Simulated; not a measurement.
# Rh (bcc): from the first guess to the electronic structure

Method: DFT PBE, scalar-relativistic, plane waves, PAW.

## Step 1: The system as given

It takes space group Im-3m (No. 229, cubic). Conventional cell: a = 3.016 Å, b = 3.016 Å, c = 3.016 Å, α = 90.00°, β = 90.00°, γ = 90.00°. Rh (site symmetry m-3m) is surrounded by 8 Rh at 2.61 Å.

Structure file:

```cif
data_structure
_symmetry_space_group_name_H-M 'P 1'
_symmetry_Int_Tables_number 1
_cell_length_a 2.6120
_cell_length_b 2.6120
_cell_length_c 2.6120
_cell_angle_alpha 109.471
_cell_angle_beta 109.471
_cell_angle_gamma 109.471
_cell_volume 13.72
loop_
_atom_site_label
_atom_site_type_symbol
_atom_site_fract_x
_atom_site_fract_y
_atom_site_fract_z
_atom_site_occupancy
Rh1 Rh 0.00000 0.00000 0.00000 1
```

## Step 2: The first run

input.yaml

```yaml
crystal:
  lattice:
    - [-1.5080309994, 1.5080309994, 1.5080309994]
    - [1.5080309994, -1.5080309994, 1.5080309994]
    - [1.5080309994, 1.5080309994, -1.5080309994]
  atoms:
    - { symbol: Rh, position: [0.0, 0.0, 0.0] }
basis:
  ecutwfc: 420
  ecutrho_ratio: 4
kpoints:
  mp_grid: { grid: [20, 20, 20] }
hamiltonian:
  xc: pbe
scf:
  occupations: { method: gaussian, width: 0.05 }
output:
  forces: true
  stress: true
  eigenvalues: true
```

What time and memory should one allow on 2 threads of an Arm CPU, shared host?

About 1.3 s, with a peak of 0.37 GiB.
